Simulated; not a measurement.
# Be2TeO (ordered alloy on zincblende lattice): maximally localised Wannier functions, part 3 of 4

Where do the localised orbitals of Be2TeO (ordered alloy on zincblende lattice) sit, how far are they spread, and how do the settings change that? The runs, in order: PBE, anion s p, 6×6×6; PBE, anion s p, 4×4×4; PBE, anion s p, 8×8×8; PBE, anion p, 6×6×6; PBE, cation s and anion p, disentangled, 6×6×6; r2SCAN, anion s p, 6×6×6; r2SCAN, anion p, 6×6×6; r2SCAN, cation s and anion p, disentangled, 6×6×6 (level, trial orbitals, Wannier mesh).

Plane waves, PAW; no spin-orbit coupling unless a run is so named. Earlier steps stand in the parts before.

**6. PBE, cation s and anion p, disentangled, 6×6×6**

input.yaml reads:

```yaml
crystal:
  lattice:
    - [1.7423107736, 1.0059235942, 5.5594091154]
    - [-1.7423107736, 1.0059235942, 5.5594091154]
    - [0.0, -2.0118471883, 5.5594091154]
  atoms:
    - { symbol: O, position: [0.0041524289, 0.0041524289, 0.0041524289] }
    - { symbol: Te, position: [0.5013081367, 0.5013081367, 0.5013081367] }
    - { symbol: Be, position: [0.6457951612, 0.6457951612, 0.6457951612] }
    - { symbol: Be, position: [0.0987442733, 0.0987442733, 0.0987442733] }
kpoints:
  mp_grid: { grid: [6, 6, 6] }
  band_path:
    path:
      - [[0.0, 0.0, 0.0], [-0.5, -0.5, -0.5], [-0.5, -0.1884930340373, -0.8115069659627]]
      - [[-0.1884930340373, 0.1884930340373, -0.5], [2.473685193233e-16, 7.067103701977e-17, -0.5], [0.0, 0.0, 0.0], [3.226439458322e-16, 0.3442465170187, -0.3442465170187]]
      - [[-0.3442465170187, 3.243865817082e-17, -0.6557534829813], [-0.5, -7.923250632944e-17, -0.5], [0.0, 0.0, 0.0]]
    npoints: 10
hamiltonian:
  xc: pbe
scf:
  occupations: { method: fermi_dirac, width: 0.02 }
  n_extra_bands: 8
output:
  forces: false
  stress: false
  eigenvalues: true
  wannier:
    kmesh: [6, 6, 6]
    projections:
      - { species: Be, l: s, shell: 2 }
      - { species: O, l: p, shell: 2 }
      - { species: Te, l: p, shell: 5 }
    minimise: true
    write_hr: true
    conv_tol: 1.0e-08
    max_iter: 3000
    disentanglement: { window: [-0.53, 21.47], frozen_window: [2.47, 10.27] }
```

Run with:

```
> dft run input.yaml --threads 4 --pin off --max-ram 3686MiB --backend cpu --events-out ev --progress --plain --runs-dir out
```

Log:

```text
Warning: RAYON_NUM_THREADS=4 ignored (pool sized by the plan → 4); use --threads N
basis.fft_grid_basis auto: the FFT boxes are laid along the combinations [[1, 0, -1], [0, 1, -1], [0, 0, 1]] of the cell's own vectors, 3.485, 3.485 and 5.912 Å long. The dense box has 24×24×40 points. Along the cell's own vectors, as sized, it would have 40×40×40, 2.78 times as many. Of the 6 symmetry operations that the crystal satisfies within crystal.symmetry.tolerance (time reversal apart; of a slab, those that keep its plane) the dense box along the cell's own vectors carries 6, and the one as laid loses 4 of those. basis.fft_grid_basis: typed keeps the cell's own vectors: state it where this run's energies or levels are differenced outside the engine with another run's, or held beside a run that keeps those vectors.
scf.n_extra_bands = 8 over 13 filled bands (N_el = 26.0): the run solves 21 bands
Engine: dft, aarch64-unknown-linux-gnu
Pseudopotentials: kind: paw
Pseudopotential: O, paw, valence charge 6, recommended cutoff 420 eV (normal), O.paw
Pseudopotential: Te, paw, valence charge 16, recommended cutoff 420 eV (normal), Te.paw
Pseudopotential: Be, paw, valence charge 2, recommended cutoff 420 eV (normal), Be.paw
Functional definition: PBE
  parameter kappa = 0.804
  parameter beta = 0.06672455060314922
  exchange = pbe_x(kappa = kappa, mu = beta*pi^2/3)
  correlation = pbe_c(beta = beta)
Crystal: 4 atoms, lattice volume = 58.462 Å³
Basis set: ecut = 420 eV, 1129 PW (Γ), FFT grids on a1−a3, a2−a3, a3
Bands: 21, of which v1, the nominal top of the filled ones, is band 13 counted from 1 (12 counted from 0)
Symmetry: 6 space group operations
Space group: R3m (ITA 160), of the structure as read, at distance tolerance 3.9e-5 Å
k-points: 32 of 216 (time reversal used)
Non-local potential: O, projectors of the file, l = 0: 2, l = 1: 2, l = 2: 1
Non-local potential: Te, projectors of the file, l = 0: 2, l = 1: 2, l = 2: 2, l = 3: 2
Non-local potential: Be, projectors of the file, l = 0: 2, l = 1: 2, l = 2: 1
PAW form: soft (Blöchl's): semilocal exchange-correlation on the pseudo side does not see the compensation charge
PAW one-centre angular grid: O, 110 points (default); XC on 64 Gauss nodes
PAW one-centre angular grid: Te, 590 points (default); XC on 64 Gauss nodes
PAW one-centre angular grid: Be, 110 points (default); XC on 64 Gauss nodes
Initial density: superposition of atomic densities (neutral atoms: chi_scale 0, normalization atom), corrected by the library's trained network
Initial wavefunctions: pseudopotential atomic-orbital guess
Functional: x = pbe(κ = 0.804, μ = 0.2195149727645171), c = pbe(β = 0.06672455060314922)
SCF iter   1: F=—  HF=-7733.534517 eV  |F-HF|=—  |Δ(HF+E_count)|=         —  Δρ=2.59e-3  dr2=6.41e-3  ethr=1.77e-3  ⟨swp⟩=6.1  Hψ=3831  notcnv=0
preconditioner: auto → Kerker (q_TF=auto, 2.384 Å⁻¹)  [metal: Δε(μ)=0.026 eV  Ē_g=11.336 eV  σ=0.020 eV  W_gap=0.31  n_scr=16 (ndim 8)  ℏωp=18.2 eV  f_vac=0.000  D(μ)=1.03/eV (n_scr^D=2)]
SCF iter   2: F=—  HF=-7733.534095 eV  |F-HF|=—  |Δ(HF+E_count)|=   4.23e-4  Δρ=1.36e-3  dr2=2.30e-3  ethr=2.47e-5  ⟨swp⟩=3.0  Hψ=1532  notcnv=0  defer=55
SCF iter   3: F=—  HF=-7733.534078 eV  |F-HF|=—  |Δ(HF+E_count)|=   1.65e-5  Δρ=6.50e-4  dr2=6.41e-4  ethr=8.85e-6  ⟨swp⟩=2.1  Hψ=808  notcnv=0  defer=55
SCF iter   4: F=—  HF=-7733.534039 eV  |F-HF|=—  |Δ(HF+E_count)|=   3.94e-5  Δρ=2.92e-4  dr2=6.78e-5  ethr=2.47e-6  ⟨swp⟩=2.1  Hψ=717  notcnv=0  defer=55
SCF iter   5: F=—  HF=-7733.534041 eV  |F-HF|=—  |Δ(HF+E_count)|=   2.57e-6  Δρ=8.00e-5  dr2=6.43e-6  ethr=2.61e-7  ⟨swp⟩=3.0  Hψ=1050  notcnv=0  defer=55
SCF iter   6: F=—  HF=-7733.534044 eV  |F-HF|=—  |Δ(HF+E_count)|=   2.97e-6  Δρ=2.77e-5  dr2=6.56e-7  ethr=2.47e-8  ⟨swp⟩=2.0  Hψ=826  notcnv=0  defer=55
SCF iter   7: F=-7733.534045 eV  HF=-7733.534045 eV  |F-HF|=7.80e-9  |Δ(HF+E_count)|=   1.10e-7  Δρ=9.71e-6  dr2=7.51e-8  ethr=3.85e-10  ⟨swp⟩=5.0  Hψ=2632  notcnv=0
SCF 1 converged in 7 iterations: F = -7733.534045 eV  dr2 = 7.51e-8
NSCF: frozen V_eff on 73 k-points
NSCF: frozen V_eff on 34 k-points
the Wannier pass solved 34 of the 216 points of its mesh, and has the states at the others by symmetry: states obtained by the crystal's operations at points that were solved too leave a residual of 2.21e-13 eV (read by the count's bands and the next), within 5.56e-6 eV
NSCF: frozen V_eff on 34 k-points
the Wannier pass solved 34 of the 216 points of its mesh, and has the states at the others by symmetry: states obtained by the crystal's operations at points that were solved too leave a residual of 3.30e-13 eV (read by the count's bands and the next), within 5.56e-6 eV
NSCF: frozen V_eff on 34 k-points
the Wannier pass solved 34 of the 216 points of its mesh, and has the states at the others by symmetry: states obtained by the crystal's operations at points that were solved too leave a residual of 4.08e-13 eV (read by the count's bands and the next), within 5.56e-6 eV
SCF converged after 7 iterations
Free energy (F): -7733.534045 eV
Harris-Foulkes:  -7733.534045 eV  (|F-HF|=7.80e-9)
Internal energy: -7733.532847 eV  (E = F + TS)
E sigma→0 (E₀):  -7733.533446 eV
Entropy (-TS):   -0.001198 eV (-0.299 meV/atom)
Fermi energy:    9.238377 eV
--- Per-component energies (eV) ---
  E_band       = -258.422416
  E_kinetic    = 393.944321
  E_local      = -1741.685542  (includes V_loc(G=0)·N_el)
  E_nonlocal   = -252.958122
  E_hartree    = 1000.103368
  E_xc         = -236.851596
  E_vxc        = -239.021509  (∫ρ·V_xc dr)
  E_paw        = -4939.578321  (= ΣΔE_a)
  E_vpaw       = -418.920780  (= ΣTr[D̂ρ^β])
  E_aug_tail   = 0.002242  (compensation charges beyond the density's cutoff)
  E_ewald      = -1956.509198
  E_smearing   = -0.001198  (= −TS)
  E_closure    = -0.000000  (closes the sum)
  Σ components = -7733.534045   (vs F -7733.534045, Δ=0.00e0)
--- Band table (eV; the first three rows and the last of 32) ---
  k-point 0: bands = ["-28.0758", "-28.0572", "-28.0572", "-28.0288", "-28.0288", "-10.9900", "-4.6474", "1.3493", "4.0925", "4.0925", "5.6783", "8.2758", "9.4722", "9.4722", "13.6910", "13.6910", "14.0948", "14.3189", "14.3189", "15.5591", "17.6301"]
  k-point 1: bands = ["-28.0727", "-28.0591", "-28.0570", "-28.0290", "-28.0233", "-10.9278", "-4.3085", "1.6585", "3.4470", "3.9344", "5.5089", "7.1025", "8.6087", "9.1607", "13.0940", "13.2835", "14.2295", "15.1697", "15.3785", "16.4712", "18.0887"]
  k-point 2: bands = ["-28.0685", "-28.0621", "-28.0572", "-28.0282", "-28.0117", "-10.7996", "-3.4133", "2.2750", "2.6737", "3.6458", "3.9159", "5.1418", "7.4930", "10.4731", "12.1282", "12.6150", "14.5940", "14.7539", "16.3288", "16.9885", "18.2707"]
  k-point 31: bands = ["-28.0758", "-28.0572", "-28.0572", "-28.0288", "-28.0288", "-10.9786", "-4.7871", "2.8654", "3.3504", "4.1085", "4.1085", "9.2536", "9.2536", "10.2963", "12.5643", "13.8835", "13.8835", "14.7382", "15.1135", "15.1135", "18.0083"]
Wannier search: line search 1 of at most 3000: gauge-dependent spread (as the search counts it) 27.6352151 Å², largest recent change 4.5e0 Å² and fall left 4.5e0 Å² against conv_tol 1.0e-8 Å², 0 stops escaped
WARN: <dir> 36 periodic images of 36 elements of H(R) lie 4.88e-4 to 1.95e-3 Å beyond their element's nearest image, near the 9.77e-4 Å window within which an element is shared among its images; whether they share it moves the interpolated H(k) by 8.0e-3 eV (Frobenius norm, root mean square over the Brillouin zone); at the model's own mesh points H(k) does not change
```

It took 10 s on 4 threads of Arm Neoverse V1, shared host; peak memory 0.48 GiB.

wannier.win, as written (k points left out):

```
! dft wannier90 interface
! projections by site (counted from 0) and shell: 2 2S, 3 2S, 0 2P, 1 5P
! states of the run's bands (counted from 1): 1-27
num_bands = 27
num_wann  = 8
num_iter  = 2000
conv_tol = 1e-8
conv_window = 5
dis_win_min = -0.53
dis_win_max = 21.47
dis_froz_min = 2.47
dis_froz_max = 10.27
dis_num_iter = 10000
guiding_centres = true
write_hr = true

begin unit_cell_cart
Ang
  1.7423107736144814  1.005923594174973  5.559409115396985
  -1.7423107736144814  1.005923594174973  5.559409115396985
  0.0  -2.011847188299945  5.559409115406032
end unit_cell_cart

begin atoms_frac
O  0.0041524289  0.0041524289  0.0041524289
Te  0.5013081367  0.5013081367  0.5013081367
Be  0.6457951612  0.6457951612  0.6457951612
Be  0.0987442733  0.0987442733  0.0987442733
end atoms_frac

mp_grid = 6 6 6
```

The windows are typed on the program's own energy scale, on which the last band filled by count tops at 9.47 eV (the bands overlap, so it is not filled everywhere).

The head of wannier.spreads.toml:

```toml
omega_i_ang2 = 15.932067758586356
omega_d_ang2 = 0.16436991357878228
omega_od_ang2 = 0.9698727996074543
omega_total_ang2 = 17.066310471772592
least_projectability = 0.00017036254053811185
b_vectors_match_mmn = true
n_iter = 70
converged = true
rejected_fitted_steps = 2
dis_converged = true
dis_n_iter = 2468
dis_n_moved = 0
dis_level_miss = 0.011699986470445121
```

The functions (centres in Å, on-site energies from the highest level of the last filled band):

```
n       x       y       z  spread (Å²)  on-site (eV)  nearest atoms  distance (Å)
1   0.000   0.000  12.071        2.841         0.376            Be3          1.30
2   0.000   0.000   4.800        3.351         1.569        3 atoms          2.05
3  -0.059   0.034   0.082        0.951        -5.716             O1          0.07
4   0.059   0.034   0.082        0.951        -5.716             O1          0.07
5   0.000  -0.068   0.082        0.951        -5.716             O1          0.07
6  -0.016   0.009   8.628        2.602        -4.158            Te2          0.27
7   0.098   0.144   8.170        2.710        -3.821            Te2          0.26
8  -0.076  -0.157   8.170        2.710        -3.821            Te2          0.26
```

The largest hoppings ⟨m, 0|H|n, R⟩, one of each Hermitian pair (moduli):

```
m  n       R  distance (Å)  |t| (eV)
6  2   1 0 0          2.66     1.061
6  2   0 0 1          2.66     1.061
6  2   0 1 0          2.64     1.015
7  7  1 -1 0          3.48     0.994
8  8  0 1 -1          3.48     0.994
1  6   0 0 1          2.91     0.950
1  6   1 0 0          2.91     0.950
2  3   0 0 1          2.15     0.881
```

Interpolated bands at the corners of the path, eV from the highest level of the last filled band:

```
point     e1     e2     e3     e4     e5     e6     e7    e8
    Γ  -8.10  -5.38  -5.38  -3.79  -1.20   0.00   0.00  7.46
    T  -6.61  -6.12  -5.36  -5.36  -0.22  -0.22   0.82  3.76
  H_2  -7.55  -7.17  -6.49  -5.72  -5.07  -3.70   1.91  3.14
  H_0  -7.55  -7.17  -6.49  -5.72  -5.07  -3.70   1.91  3.14
    L  -7.48  -6.99  -6.26  -5.96  -4.80  -2.40   1.64  2.79
    Γ  -8.10  -5.38  -5.38  -3.79  -1.20   0.00   0.00  7.46
  S_0  -7.53  -6.99  -6.72  -5.72  -5.10  -3.75   2.02  3.20
  S_2  -7.53  -6.99  -6.72  -5.72  -5.11  -3.75   2.02  3.20
    F  -8.17  -7.36  -6.05  -5.72  -3.35  -2.08  -0.07  4.24
    Γ  -8.10  -5.38  -5.38  -3.79  -1.20   0.00   0.00  7.46
```

Along the path each interpolated band stays within 0.04, 0.02, 0.01, 0.03, 0.06, 0.06, 0.50, 1.13 eV of the nearest computed level, from the lowest band up; bands outside the frozen window needn't match, and between the mesh's points a coarse mesh lets the others stray too.

Misses of an eV or more mean that the model does not follow those bands.

The least projectability is 0.00: some state is hardly reached by the trial orbitals.

**7. r2SCAN, anion s p, 6×6×6**

Edit input.yaml of step 6 so:

```diff
@@ -19,6 +19,6 @@
 hamiltonian:
-  xc: pbe
+  xc: r2scan
 scf:
   occupations: { method: fermi_dirac, width: 0.02 }
-  n_extra_bands: 8
+  n_extra_bands: 6
 output:
@@ -30,4 +30,5 @@
     projections:
-      - { species: Be, l: s, shell: 2 }
+      - { species: O, l: s, shell: 2 }
       - { species: O, l: p, shell: 2 }
+      - { species: Te, l: s, shell: 5 }
       - { species: Te, l: p, shell: 5 }
@@ -37,2 +38,5 @@
     max_iter: 3000
-    disentanglement: { window: [-0.53, 21.47], frozen_window: [2.47, 10.27] }
+  write_density: true
+  write_potential: true
+  elf: true
+  volumetric_format: npy
```

Run with:

```
> dft run input.yaml --threads 4 --pin off --max-ram 3686MiB --backend cpu --events-out ev --progress --plain --runs-dir out
```

Log (excerpt; [...] marks lines left out):

```text
Warning: RAYON_NUM_THREADS=4 ignored (pool sized by the plan → 4); use --threads N
[...]
scf.n_extra_bands = 6 over 13 filled bands (N_el = 26.0): the run solves 19 bands
[...]
Pseudopotentials: kind: paw
Pseudopotential: O, paw, valence charge 6, recommended cutoff 500 eV (meta_gga), O.paw
Pseudopotential: Te, paw, valence charge 16, recommended cutoff 500 eV (meta_gga), Te.paw
Pseudopotential: Be, paw, valence charge 2, recommended cutoff 500 eV (meta_gga), Be.paw
[...]
Entropy (-TS):   -0.001211 eV (-0.303 meV/atom)
Fermi energy:    9.395351 eV
[...]
--- Band table (eV; the first three rows and the last of 32) ---
  k-point 0: bands = ["-28.8870", "-28.8652", "-28.8652", "-28.8282", "-28.8282", "-12.4119", "-5.1980", "0.9332", "3.6389", "3.6389", "5.3813", "8.5025", "9.5121", "9.5121", "14.1443", "14.1443", "14.6063", "14.8300", "14.8300"]
[...]
Wannier search: line search 1 of at most 3000: gauge-dependent spread (as the search counts it) 3.9557501 Å², largest recent change 4.9e-1 Å² and fall left 6.6e-3 Å² against conv_tol 1.0e-8 Å², 0 stops escaped
```

It took 8.6 s on 4 threads of Arm Neoverse V1, shared host; peak memory 0.52 GiB.

wannier.win names the bands that the functions span: 6-7, combinations of 8-14 (counted from 1; 13 are filled by count, though the bands overlap). Combinations are drawn from entangled bands, so such a model needn't follow any one band.

The head of wannier.spreads.toml:

```toml
omega_i_ang2 = 8.717639458710494
omega_d_ang2 = 0.001653974796894343
omega_od_ang2 = 1.2732151953599946
omega_total_ang2 = 9.992508628867382
least_projectability = 0.8530705935829453
b_vectors_match_mmn = true
n_iter = 32
converged = true
rejected_fitted_steps = 0
```

The functions (centres in Å, on-site energies from the highest level of the last filled band):

```
n       x       y       z  spread (Å²)  on-site (eV)  nearest atoms  distance (Å)
1   0.328   0.189  -0.020        0.770       -10.368             O1          0.39
2   0.000   0.000   0.455        0.676       -10.927             O1          0.39
3  -0.328   0.189  -0.020        0.770       -10.368             O1          0.39
4   0.000  -0.379  -0.020        0.770       -10.368             O1          0.39
5  -0.633   0.365   8.020        1.768        -6.481            Te2          0.81
6   0.000   0.000   9.163        1.703        -7.287            Te2          0.80
7   0.633   0.365   8.020        1.768        -6.481            Te2          0.81
8   0.000  -0.731   8.020        1.768        -6.481            Te2          0.81
```

Along the path each interpolated band stays within 0.00, 0.01, 0.01, 0.01, 0.03, 0.03, 0.08, 0.05 eV of the nearest computed level, from the lowest band up.

**8. r2SCAN, anion p, 6×6×6**

Edit input.yaml of step 7 so:

```diff
@@ -29,7 +29,3 @@
     kmesh: [6, 6, 6]
-    projections:
-      - { species: O, l: s, shell: 2 }
-      - { species: O, l: p, shell: 2 }
-      - { species: Te, l: s, shell: 5 }
-      - { species: Te, l: p, shell: 5 }
+    projections: [{ species: O, l: p, shell: 2 }, { species: Te, l: p, shell: 5 }]
     minimise: true
```

Run with:

```
> dft run input.yaml --threads 4 --pin off --max-ram 3686MiB --backend cpu --events-out ev --progress --plain --runs-dir out
```

Log (excerpt; [...] marks lines left out):

```text
Warning: RAYON_NUM_THREADS=4 ignored (pool sized by the plan → 4); use --threads N
[...]
scf.n_extra_bands = 6 over 13 filled bands (N_el = 26.0): the run solves 19 bands
[...]
Pseudopotentials: kind: paw
Pseudopotential: O, paw, valence charge 6, recommended cutoff 500 eV (meta_gga), O.paw
Pseudopotential: Te, paw, valence charge 16, recommended cutoff 500 eV (meta_gga), Te.paw
Pseudopotential: Be, paw, valence charge 2, recommended cutoff 500 eV (meta_gga), Be.paw
[...]
Entropy (-TS):   -0.001211 eV (-0.303 meV/atom)
Fermi energy:    9.395351 eV
[...]
--- Band table (eV; the first three rows and the last of 32) ---
  k-point 0: bands = ["-28.8870", "-28.8652", "-28.8652", "-28.8282", "-28.8282", "-12.4119", "-5.1980", "0.9332", "3.6389", "3.6389", "5.3813", "8.5025", "9.5121", "9.5121", "14.1443", "14.1443", "14.6063", "14.8300", "14.8300"]
[...]
Wannier search: line search 1 of at most 3000: gauge-dependent spread (as the search counts it) 0.3279398 Å², largest recent change 7.6e-2 Å² and fall left 7.8e-5 Å² against conv_tol 1.0e-8 Å², 0 stops escaped
```

Run time: 8.3 s. Hardware: 4 threads of Arm Neoverse V1, shared host; peak memory 0.5 GiB.

wannier.win names the bands that the functions span: combinations of 8-14 (counted from 1; 13 are filled by count, though the bands overlap). Combinations are drawn from entangled bands, so such a model needn't follow any one band.

The head of wannier.spreads.toml:

```toml
omega_i_ang2 = 10.877761414000929
omega_d_ang2 = 0.005001423983190169
omega_od_ang2 = 0.3171165203799994
omega_total_ang2 = 11.199879358364118
least_projectability = 0.6723023283866084
b_vectors_match_mmn = true
n_iter = 52
converged = true
rejected_fitted_steps = 1
```

The functions (centres in Å, on-site energies from the highest level of the last filled band):

```
n       x       y      z  spread (Å²)  on-site (eV)  nearest atoms  distance (Å)
1  -0.068   0.039  0.092        1.077        -6.721             O1          0.08
2   0.068   0.039  0.091        1.077        -6.721             O1          0.08
3   0.000  -0.078  0.091        1.077        -6.721             O1          0.08
4  -0.014   0.008  8.600        2.589        -5.270            Te2          0.24
5   0.087   0.131  8.157        2.691        -4.152            Te2          0.26
6  -0.068  -0.142  8.157        2.691        -4.152            Te2          0.26
```

Along the path each interpolated band stays within 0.01, 0.02, 0.01, 0.02, 0.07, 0.06 eV of the nearest computed level, from the lowest band up.

[end of part 3 of 4]
